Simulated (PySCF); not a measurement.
# AgH₄S₄−: ligand-field states, part 2 of 2

PySCF 2.14.0. Atoms count from 0.

## (5) Ligand-field states: state-averaged CASSCF (bond length × 1.04)

Job settings and geometry (Å):

```
{"job": {"kind": "lf", "basis": {"metal": "x2c-TZVPall", "ligand": "x2c-SVPall"}, "nevpt": true, "reuse": true}, "charge": -1, "metal": "Ag", "open_shell": "d8"}
Ag     0.000000     0.000000     0.000000
S      1.423053     1.423053     1.423053
H      0.634009     2.500771     1.567391
S     -1.423053    -1.423053     1.423053
H     -0.634009    -2.500771     1.567391
S     -1.423053     1.423053    -1.423053
H     -2.500771     0.634009    -1.567391
S      1.423053    -1.423053    -1.423053
H      2.500771    -0.634009    -1.567391
```

With the program's defaults for keys left out, this is: state-averaged CASSCF of the metal d shell, SC-NEVPT2 on the averaged canonical orbitals, state-interaction spin-orbit coupling.

Standard output:

```text
basis functions 155, electrons 116, active (8e, 5o)
start from the orbitals of the previous structure
stage 1: DIIS on the effective Fock matrix, level shift 0.30
cycle   1  E = -6907.1905980808  dE = -6.907e+03  max|g| = 5.617e+00
cycle   2  E = -6908.5638030171  dE = -1.373e+00  max|g| = 3.345e-01
cycle   3  E = -6908.7821569104  dE = -2.184e-01  max|g| = 6.591e-02
cycle   4  E = -6908.7820123920  dE =  1.445e-04  max|g| = 8.119e-02
cycle   5  E = -6908.8505793423  dE = -6.857e-02  max|g| = 1.448e-01
cycle   6  E = -6908.8630360610  dE = -1.246e-02  max|g| = 2.879e-01
cycle   7  E = -6908.8877466728  dE = -2.471e-02  max|g| = 2.910e-01
cycle   8  E = -6908.9182167395  dE = -3.047e-02  max|g| = 2.551e-01
cycle   9  E = -6908.9587611763  dE = -4.054e-02  max|g| = 1.968e-01
cycle  10  E = -6908.9951482811  dE = -3.639e-02  max|g| = 1.396e-01
...
cycle 100  E = -6909.0480682309  dE = -1.617e-07  max|g| = 1.631e-04
cycle 101  E = -6909.0480683887  dE = -1.578e-07  max|g| = 6.325e-05
cycle 102  E = -6909.0480685452  dE = -1.565e-07  max|g| = 4.631e-05
cycle 103  E = -6909.0480686571  dE = -1.118e-07  max|g| = 5.148e-05
cycle 104  E = -6909.0480687085  dE = -5.146e-08  max|g| = 3.800e-05
cycle 105  E = -6909.0480687427  dE = -3.417e-08  max|g| = 2.796e-05
cycle 107  E = -6909.0480687546  dE = -1.185e-08  max|g| = 2.410e-05
cycle 108  E = -6909.0480687710  dE = -1.646e-08  max|g| = 3.276e-05
cycle 109  E = -6909.0480687749  dE = -3.834e-09  max|g| = 3.359e-05
cycle 110  E = -6909.0480687794  dE = -4.567e-09  max|g| = 1.943e-05
cycle 111  E = -6909.0480687826  dE = -3.209e-09  max|g| = 7.342e-06
converged average energy = -6909.0480687826

 mult deg   label        CASSCF/cm-1   NEVPT2/cm-1
   1   1   1A1                 0.0           0.0
   1   1   1T2            -48509.9       32036.2
   3   1   3T1            -58618.3       32882.0
   3   1   3T1            -59727.4       33119.6
   1   1   1E             -58467.3       33927.8
   3   1   3T1            -59894.9       34010.3
   1   1   1E             -59346.2       34163.8
   1   1   1E              -9026.5       36283.3
   1   1   1T1            -36700.8       36523.4
   3   1   3T2            -54039.8       37068.2
   3   1   3T1            -40847.7       37634.7
   1   1   1T1            -56180.0       37673.7
   1   1   1T2            -47304.4       38516.2
   1   1   1E             -43157.1       39414.4
   1   1   1T2            -50783.6       39735.7
   1   1   1A1            -32174.9       39869.7
   3   1   3T1            -56645.5       40402.0
   3   1   3T2            -52753.3       41423.2
   1   1   1T2            -52450.4       41515.4
   1   1   1T1            -35464.6       41789.8
   1   1   1T2            -35579.5       42797.3
   3   1   3A2            -50900.1       43565.8
   3   1   3T1            -38509.1       43889.8
   3   1   3T2            -34140.6       45395.4
   1   1   1T2            -27271.1       47272.2

spin-orbit levels / cm-1
      0.00  x1  1A1 1.00
  32018.42  x1  1T2 0.99
  32837.99  x1  3T1 0.91 3T1 0.07
  32853.66  x1  3T1 0.98
  32854.46  x1  3T1 0.98
  33088.61  x1  3T1 0.97
  33093.03  x1  3T1 0.96
  33100.07  x1  3T1 0.90 3T1 0.08
  33931.33  x1  1E 0.86 3T1 0.13
  34010.37  x1  3T1 0.98
  34022.06  x1  3T1 0.97
  34041.26  x1  3T1 0.84 1E 0.12
  34185.09  x1  1E 0.97
  36259.64  x1  1E 0.97
  36534.15  x1  1T1 0.99
  37045.39  x1  3T2 0.94
  37078.06  x1  3T2 0.98
  37093.50  x1  3T2 0.98
  37567.66  x1  3T1 0.96
  37620.31  x1  3T1 0.77 1T1 0.22
  37649.43  x1  3T1 0.98
  37702.84  x1  1T1 0.76 3T1 0.21
  38552.14  x1  1T2 0.97
  39422.36  x1  1E 0.99
  39685.78  x1  1T2 0.93 3T1 0.04
  39922.57  x1  1A1 0.92
  40406.79  x1  3T1 1.00
  40407.78  x1  3T1 0.99
  40444.83  x1  3T1 0.93 1T2 0.04
  41405.02  x1  3T2 0.99
```

Wall time 37 s (1 thread of Arm Neoverse V1, shared host); peak memory 0.4 GiB.

Warnings kept with the result: an active orbital is not mainly the metal shell.

An active orbital is only 1 % metal, under the run's own bar for a metal shell, so levels, ζ, ground spin and magnetism of this run may not be those of the metal's shell and are not read here.

## (6) Ligand-field states: state-averaged CASSCF (bond length × 1.08)

Job settings and geometry (Å):

```
{"job": {"kind": "lf", "basis": {"metal": "x2c-TZVPall", "ligand": "x2c-SVPall"}, "nevpt": true, "reuse": true}, "charge": -1, "metal": "Ag", "open_shell": "d8"}
Ag     0.000000     0.000000     0.000000
S      1.477786     1.477786     1.477786
H      0.688742     2.555504     1.622124
S     -1.477786    -1.477786     1.477786
H     -0.688742    -2.555504     1.622124
S     -1.477786     1.477786    -1.477786
H     -2.555504     0.688742    -1.622124
S      1.477786    -1.477786    -1.477786
H      2.555504    -0.688742    -1.622124
```

Level: state-averaged CASSCF of the metal d shell, SC-NEVPT2 on the averaged canonical orbitals, state-interaction spin-orbit coupling.

Standard output:

```text
basis functions 155, electrons 116, active (8e, 5o)
start from the orbitals of the previous structure
stage 1: DIIS on the effective Fock matrix, level shift 0.30
cycle   1  E = -6908.7684486798  dE = -6.909e+03  max|g| = 1.851e+00
cycle   2  E = -6908.6533627756  dE =  1.151e-01  max|g| = 2.371e-01
cycle   3  E = -6908.7801651978  dE = -1.268e-01  max|g| = 9.495e-02
cycle   4  E = -6908.7315324507  dE =  4.863e-02  max|g| = 1.441e-01
cycle   5  E = -6908.7912447503  dE = -5.971e-02  max|g| = 1.623e-01
cycle   6  E = -6908.8665154851  dE = -7.527e-02  max|g| = 1.721e-01
cycle   7  E = -6908.9141807996  dE = -4.767e-02  max|g| = 2.001e-01
cycle   8  E = -6908.9276714957  dE = -1.349e-02  max|g| = 2.310e-01
cycle   9  E = -6908.9308741034  dE = -3.203e-03  max|g| = 2.433e-01
cycle  10  E = -6908.9332243428  dE = -2.350e-03  max|g| = 2.455e-01
...
cycle  99  E = -6909.0537150894  dE = -2.971e-08  max|g| = 3.940e-05
cycle 100  E = -6909.0537151272  dE = -3.776e-08  max|g| = 3.202e-05
cycle 101  E = -6909.0537151553  dE = -2.811e-08  max|g| = 3.659e-05
cycle 102  E = -6909.0537151829  dE = -2.759e-08  max|g| = 2.441e-05
cycle 103  E = -6909.0537152060  dE = -2.313e-08  max|g| = 2.588e-05
cycle 104  E = -6909.0537152306  dE = -2.461e-08  max|g| = 3.503e-05
cycle 105  E = -6909.0537152581  dE = -2.745e-08  max|g| = 3.584e-05
cycle 106  E = -6909.0537152876  dE = -2.955e-08  max|g| = 2.712e-05
cycle 107  E = -6909.0537153119  dE = -2.434e-08  max|g| = 2.137e-05
cycle 108  E = -6909.0537153263  dE = -1.436e-08  max|g| = 1.745e-05
cycle 109  E = -6909.0537153328  dE = -6.445e-09  max|g| = 8.617e-06
converged average energy = -6909.0537153328

 mult deg   label        CASSCF/cm-1   NEVPT2/cm-1
   1   1   1A1                 0.0           0.0
   1   1   1E              -7642.2       49831.4
   1   1   1T2            -45511.4       56492.4
   3   1   3T1            -58144.5       59235.7
   3   1   3T1            -57093.4       59442.6
   3   1   3T1            -58692.1       59653.0
   1   1   1E             -58327.1       59771.7
   1   1   1T1            -34099.1       59949.4
   1   1   1E             -57070.2       60672.0
   1   1   1T2            -45788.6       62040.8
   3   1   3T1            -38429.8       62222.7
   1   1   1A1            -28730.9       62311.2
   1   1   1E             -40899.3       63340.9
   3   1   3T2            -52522.1       63614.7
   1   1   1T1            -55273.3       63755.9
   1   1   1E             -50276.8       64089.0
   3   1   3T2            -53063.8       64107.8
   3   1   3T1            -56325.5       64452.5
   1   1   1T2            -33079.8       64853.8
   1   1   1T2            -52579.9       65765.9
   3   1   3T1            -36900.1       67252.2
   3   1   3A2            -51384.4       68299.3
   1   1   1T2            -32158.8       69277.9
   3   1   3T2            -31771.4       69748.1
   1   1   1T2            -24834.6       70929.8

spin-orbit levels / cm-1
      0.00  x1  1A1 1.00
  49829.43  x1  1E 1.00
  56485.94  x1  1T2 1.00
  59194.24  x1  3T1 0.89 3T1 0.06 3T1 0.05
  59198.78  x1  3T1 0.92 3T1 0.06
  59211.06  x1  3T1 0.97
  59400.34  x1  3T1 0.86 3T1 0.13
  59412.14  x1  3T1 0.89 1E 0.05
  59427.61  x1  3T1 0.90 3T1 0.06 3T1 0.03
  59640.20  x1  3T1 0.82 1T1 0.10 3T1 0.07
  59672.32  x1  3T1 0.87 3T1 0.12
  59681.31  x1  3T1 0.88 3T1 0.09
  59804.11  x1  1E 0.91 3T1 0.06 3T1 0.03
  59998.89  x1  1T1 0.88 3T1 0.12
  60673.95  x1  1E 0.99
  62008.79  x1  3T1 0.42 1T2 0.30 1A1 0.27
  62009.26  x1  1T2 0.60 3T1 0.26 1A1 0.14
  62224.85  x1  3T1 0.99
  62244.00  x1  3T1 0.90 1T2 0.09
  62524.93  x1  1A1 0.59 3T1 0.40
  63353.25  x1  1E 0.99
  63580.72  x1  3T2 0.82 1T1 0.16
  63617.67  x1  3T2 0.99
  63619.43  x1  3T2 0.98
  63776.56  x1  1T1 0.80 3T2 0.17
  64051.97  x1  1E 0.90 3T1 0.05 3T2 0.05
  64100.00  x1  3T2 0.92 3T1 0.04 1E 0.04
  64104.29  x1  3T2 0.97
  64122.95  x1  3T2 0.94 1T1 0.04
  64464.94  x1  3T1 0.97
```

Wall time 36 s (1 thread of Arm Neoverse V1, shared host); peak memory 0.41 GiB.

Warnings kept with the result: an active orbital is not mainly the metal shell.

An active orbital is only 1 % metal, under the run's own bar for a metal shell, so levels, ζ, ground spin and magnetism of this run may not be those of the metal's shell and are not read here.

## (7) What came out

This closing draws on all 2 parts.

| quantity | value |
| --- | --- |
| ligand-field states | no level gives a usable value |

What this shows: Steps 2, 3, 4, 5, 6 are set aside: its active space failed the test for the metal's shell.
